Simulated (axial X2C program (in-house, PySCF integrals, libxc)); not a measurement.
**RuAl: from the state search to constants**

What are the state, bond length, wavenumber and bond energy of RuAl, and what does spin–orbit coupling change?

Computed with an in-house X2C program for linear molecules on PySCF integrals. Level: all-electron X2C, Ru dyall-cv3z, Al dyall-v3z.

All values are calculated.

**1. Set-up**

task.json reads:

```json
{"zs": [44, 13], "q": 0, "bas": ["dyall-cv3z", "dyall-v3z"], "levels": ["PBE0", "HF", "PBE"], "cc": true, "r0": 2.51, "thr": -2.0, "nmax": 90, "npts": 10, "nst": 2, "ntry": 6}
```

Keys: zs atomic numbers; q charge; bas basis sets; levels methods (HF also brings MP2); cc coupled cluster on or off; r0 starting distance in Å; thr threshold in hartree for freezing inner shells (an s shell follows its p shell); nmax most natural virtual spinors; npts points asked for on the curve; nst determinants followed; ntry starts of the search.

Started as:

```bash
$ python so2c.py task.json out
```

Spin-free means the one-electron spin-free X2C Hamiltonian; two-component (2c) means X2C with spin–orbit coupling and atomic mean-field two-electron Coulomb and Gaunt terms. Basis: Ru dyall-cv3z contracted to [12s12p8d5f3g], Al dyall-v3z contracted to [8s8p2d1f]; Gaussian nuclei, density fitting. Masses: Ru 101.904 u, Al 26.982 u.

Notation: σ, π±, δ± give the projection m of an orbital's angular momentum (0, ±1, ±2), α and β its spin, Λ and M_S the sums; ω is the projection of a spinor's total angular momentum and Ω the sum. Logs are in hartree.

The results follow Hamiltonian by Hamiltonian and level by level.

**2. Which state to follow**

PBE0 moves the distance from 2.510 Å to 2.286 Å and compares determinants there.

Spin-free determinants:

```csv
ΔE (eV),state,open shells
0.00,"M_S = 3/2, Λ = 0","beyond closed shells: σα, δ+α, δ-α"
0.40,"M_S = 3/2, Λ = 2","beyond closed shells: 2 × σα, δ+α, δ+β, δ-α"
0.43,"M_S = 1/2, Λ = 2","beyond closed shells: δ+α, δ+β, δ-α"
0.46,"M_S = 1/2, Λ = 0","beyond closed shells: σβ, δ+α, δ-α"
0.61,"M_S = 3/2, Λ = 3","beyond closed shells: σα, π+α, π+β, π-α, δ+α, δ+β, δ-α"
1.24,"M_S = 3/2, Λ = 1","beyond closed shells: π+α, π+β, π-α, δ+α, δ-α"
1.24,"M_S = 5/2, Λ = 1","beyond closed shells: 2 × σα, π+α, δ+α, δ-α"
```

Two-component determinants:

```json
{"ΔE (eV)": "0.00", "state": "Ω = 3/2", "open shells": "excess of +ω over −ω: ω = 1/2, ω = -3/2, ω = 5/2"}
{"ΔE (eV)": "0.29", "state": "Ω = 7/2", "open shells": "excess of +ω over −ω: 2 × ω = 1/2, ω = 5/2"}
{"ΔE (eV)": "0.32", "state": "Ω = 5/2", "open shells": "excess of +ω over −ω: ω = 5/2"}
{"ΔE (eV)": "0.45", "state": "Ω = 9/2", "open shells": "excess of +ω over −ω: ω = 1/2, ω = 3/2, ω = 5/2"}
{"ΔE (eV)": "0.46", "state": "Ω = 1/2", "open shells": "excess of +ω over −ω: ω = -1/2, ω = -3/2, ω = 5/2"}
{"ΔE (eV)": "0.51", "state": "Ω = 1/2", "open shells": "excess of +ω over −ω: 2 × ω = -1/2, ω = 3/2"}
{"ΔE (eV)": "0.53", "state": "Ω = 3/2", "open shells": "excess of +ω over −ω: ω = 3/2"}
```

**3. PBE0, spin-free**

State followed: M_S = 3/2, Λ = 0 (beyond closed shells: σα, δ+α, δ-α). The scan is laid around 2.286 Å, a first estimate of the minimum, and this SCF restarts from the orbitals of the search.

The SCF at the reference distance of 2.286 Å:

```text
spin-free X2C-1e  PBE0
basis functions 199  fitting functions 979  grid points 5078
iter        total energy     max residual
   1      -4772.838637037     1.77e-05
   2      -4772.838637046     2.78e-05
   3      -4772.838637068     8.93e-06
   4      -4772.838637087     1.25e-05
   5      -4772.838637103     2.80e-06
   6      -4772.838637105     2.10e-06
converged
one-electron -6849.44075366  Coulomb 2097.27770159  exact exchange -37.64020232  xc functional -115.44542850  nuclear repulsion 132.41004578
```

Along the bond, energies from the lowest point:

```csv
R (Å),E (eV),μ (D),HOMO (eV),LUMO (eV),iterations
1.989,0.6018,-0.58,-4.74,-2.26,15
2.080,0.2248,-0.69,-4.78,-2.29,14
2.149,0.0758,-0.76,-4.80,-2.32,14
2.217,0.0087,-0.82,-4.82,-2.34,16
2.286,0.0000,-0.88,-4.82,-2.34,6
2.366,0.0352,-0.93,-4.81,-2.31,16
2.446,0.0933,-0.91,-4.79,-2.25,18
2.549,0.1840,-0.73,-4.76,-2.13,17
2.675,0.3222,-0.43,-4.75,-1.97,16
2.857,0.5645,0.07,-4.73,-1.89,15
```

Dipoles are positive if Al is the positive end.

Outer orbitals at the reference distance:

```csv
symmetry,occupied,ε (eV),atomic character
σα,yes,-9.05,"52% Al s, 23% Ru d, 15% Ru s"
σβ,yes,-9.03,"54% Al s, 19% Ru d, 15% Ru s"
δ-α,yes,-7.98,100% Ru d
δ+α,yes,-7.98,100% Ru d
π+α,yes,-6.97,"92% Ru d, 5% Al p"
π-α,yes,-6.97,"92% Ru d, 5% Al p"
σα,yes,-6.69,"71% Ru d, 16% Ru s, 9% Al s"
π-β,yes,-5.73,"83% Ru d, 12% Al p, 2% Al d"
π+β,yes,-5.73,"83% Ru d, 12% Al p, 2% Al d"
σβ,yes,-4.98,"59% Ru d, 19% Al p, 12% Al s"
σα,yes,-4.82,"50% Al p, 32% Ru s, 9% Ru p"
σβ,no,-2.34,"42% Ru s, 36% Al p, 16% Ru d"
δ+β,no,-2.01,98% Ru d
δ-β,no,-2.01,98% Ru d
π+α,no,-1.78,"51% Al p, 43% Ru p, 5% Ru d"
```

PBE0 fields in the half plane through the axis: z from -2.4 to 4.5 Å across, distance from the axis 0.15 to 2.25 Å upwards; Ru lies at z = 0 and Al at z = 2.286 Å; the ELF is damped to zero where the density is low.

log10 density (e/bohr³). Ten even steps from '0' (-4.10 ) to '9' (1.72 ):
```
000111112222222211111100
001112222222222222221110
011222333333333333222211
112233334433333333332221
112334444444444444333222
122344566655444444443322
122345677765545665443322
123345679765556886444332
```

ELF. Ten even steps from '0' (0.00 ) to '9' (0.99 ):
```
000011111122111122332100
000112112223333345676520
001122222234444568898863
011222222234565678999986
011222233234565447999998
011223456544551001799999
111224674764520661199999
111224716174414867079999
```

Re = 2.264 Å, ωe = 340 cm⁻¹, ωexe = 6.37 cm⁻¹, Be = 0.1542 cm⁻¹, De = 2.45 eV, μ = -0.86 D.

**4. HF, spin-free**

The SCF at the reference distance of 2.286 Å:

```text
spin-free X2C-1e  HF
basis functions 199  fitting functions 979  grid points 5078
iter        total energy     max residual
   1      -4770.313815566     3.51e-01
   2      -4770.339698727     5.20e-03
   3      -4770.341370053     5.11e-03
   4      -4770.341967808     3.14e-03
   5      -4770.342469820     2.30e-03
   6      -4770.342949261     2.13e-03
   7      -4770.343373865     2.25e-03
   8      -4770.343305725     2.21e-03
   9      -4770.342611810     1.82e-03
  10      -4770.342006636     1.14e-03
  11      -4770.341706422     6.44e-04
  12      -4770.341524338     8.66e-04
  13      -4770.341693870     6.66e-04
  14      -4770.341823464     7.96e-04
  15      -4770.341825167     7.18e-04
  16      -4770.341821748     6.65e-04
  17      -4770.341826758     6.51e-04
  18      -4770.342028897     4.84e-04
  19      -4770.342052889     4.48e-04
  20      -4770.342147712     2.47e-04
  21      -4770.342212046     3.75e-04
  22      -4770.342206018     2.64e-04
  23      -4770.313815566     4.45e-01
  24      -4770.339706389     8.33e-03
  25      -4770.341468373     2.82e-02
  26      -4770.342358823     1.87e-02
  27      -4770.342946818     3.72e-03
  28      -4770.344401860     3.29e-02
  29      -4770.346954009     6.91e-02
  30      -4770.347253959     9.01e-02
  31      -4770.354266387     4.46e-02
  32      -4770.359958583     7.95e-03
  33      -4770.362741238     2.55e-02
  34      -4770.364259478     2.10e-02
  35      -4770.365722126     2.80e-03
  36      -4770.366153337     6.22e-03
  37      -4770.366379855     4.27e-03
  38      -4770.366476717     1.07e-03
  39      -4770.366528312     1.33e-03
  40      -4770.366542420     9.54e-04
  41      -4770.366545313     2.61e-04
  42      -4770.366545750     3.57e-05
  43      -4770.366545832     4.40e-05
  44      -4770.366545846     2.05e-05
  45      -4770.366545849     4.03e-06
  46      -4770.366545850     1.93e-06
converged
one-electron -6846.96679041  Coulomb 2094.91450494  exact exchange -150.72430615  xc functional 0.00000000  nuclear repulsion 132.41004578
```

No constants are quoted: too few points lie around the minimum for a second fit to confirm the first.

**5. PBE, spin-free**

The SCF at the reference distance of 2.286 Å:

```text
spin-free X2C-1e  PBE
basis functions 199  fitting functions 979  grid points 5078
iter        total energy     max residual
   1      -4772.774867738     1.18e-01
   2      -4772.771390560     1.98e-02
   3      -4772.619588355     7.35e-02
   4      -4772.778347678     3.70e-03
   5      -4772.778524792     3.52e-03
   6      -4772.778789918     1.04e-03
   7      -4772.778809943     1.43e-04
   8      -4772.778810497     5.55e-05
   9      -4772.778810521     6.26e-05
  10      -4772.778810615     1.39e-05
  11      -4772.778810620     1.49e-06
  12      -4772.778810621     4.98e-07
converged
one-electron -6848.83038163  Coulomb 2096.62397343  exact exchange 0.00000000  xc functional -152.98244820  nuclear repulsion 132.41004578
```

Re = 2.286 Å, ωe = 352 cm⁻¹, ωexe = 1.95 cm⁻¹, Be = 0.1512 cm⁻¹, De = 3.06 eV, μ = -0.69 D.

**6. MP2 and beyond, spin-free**

Correlated methods: 11 electrons correlated (frozen shells, counted by type: Ru 4 s, 3 p, 1 d; Al 2 s, 1 p), 263 virtual spinors in MP2, 90 natural virtuals in coupled cluster.

Output of the correlated part at 2.286 Å:

```text
correlated 11  virtual 263  natural virtual 90  E(MP2) -0.289610646  MP2 remainder -0.017089360
iter   CCSD correlation   residual
   1     -0.268314244   1.72e-01
   2     -0.278580221   9.27e-02
   3     -0.284963714   5.80e-02
   4     -0.287068360   3.15e-02
   5     -0.288851256   1.65e-02
   6     -0.289133403   5.46e-03
   7     -0.289177610   1.95e-03
   8     -0.289202135   7.94e-04
   9     -0.289190216   3.71e-04
  10     -0.289195185   1.31e-04
  11     -0.289192280   5.90e-05
  12     -0.289192347   2.80e-05
  13     -0.289192109   1.53e-05
  14     -0.289191890   6.64e-06
  15     -0.289191822   2.81e-06
  16     -0.289191768   1.46e-06
  17     -0.289191726   7.04e-07
  18     -0.289191704   3.59e-07
  19     -0.289191691   1.51e-07
(T) -0.017379061  T1 0.0901  D1 0.2198  max T2 0.111
```

T1 in the output is the amplitude norm over the root of the electron number; divide by √2 for the Lee–Taylor value.

MP2: No constants are quoted: the reference is strongly spin-contaminated.

CCSD: No constants are quoted: too few points lie around the minimum for a second fit to confirm the first.

CCSD(T): No constants are quoted: too few points lie around the minimum for a second fit to confirm the first.

**7. A higher determinant, spin-free**

State: M_S = 3/2, Λ = 2 (beyond closed shells: 2 × σα, δ+α, δ+β, δ-α).

Output at the reference distance:

```text
spin-free X2C-1e  PBE0
basis functions 199  fitting functions 979  grid points 5078
iter        total energy     max residual
   1      -4772.823922024     1.96e-05
   2      -4772.823921959     6.15e-05
   3      -4772.823922031     5.67e-06
   4      -4772.823922032     2.18e-06
converged
one-electron -6850.51140667  Coulomb 2098.36666166  exact exchange -37.64248668  xc functional -115.44673612  nuclear repulsion 132.41004578
```

```csv
R (Å),E above the lowest PBE0 point (eV)
1.989,1.078
2.080,0.667
2.149,0.497
2.217,0.415
2.286,0.400
2.366,0.446
2.446,0.540
2.549,0.706
2.675,0.948
```

Re = 2.269 Å, ωe = 383 cm⁻¹, ωexe = 1.56 cm⁻¹, Be = 0.1535 cm⁻¹, μ = 0.26 D. Te = 0.40 eV. As a difference of two determinants it need not be a gap between pure terms.

**8. The spin-free curves together**

Energy (eV) of the followed determinant, spin-free, from each level's lowest point:

```csv
R (Å),PBE0,HF,MP2 (spin-contaminated),CCSD,CCSD(T),PBE
1.989,0.602,n/a,n/a,n/a,n/a,0.706
2.080,0.225,1.224,0.598,0.624,0.576,0.290
2.149,0.076,0.841,0.373,0.382,0.346,0.115
2.217,0.009,0.554,0.202,0.207,0.180,0.026
2.286,0.000,0.345,0.088,0.095,0.077,0.000
2.366,0.035,0.178,0.017,0.022,0.013,0.027
2.446,0.093,0.075,0.000,0.000,0.000,0.097
2.549,0.184,0.010,0.038,0.030,0.041,0.225
2.675,0.322,0.000,0.146,n/a,n/a,0.415
2.857,0.565,0.061,0.375,n/a,n/a,0.717
```

(Part 1 of 2 ends here.)

Cost: 13 timed runs behind this (inputs of 2 atoms) took 5.4 s to 2 min of wall time each (median 11 s), on one thread of AMD EPYC 7B13 (Zen 3) or Arm Neoverse V1. The hosts were shared, so the times are rough.
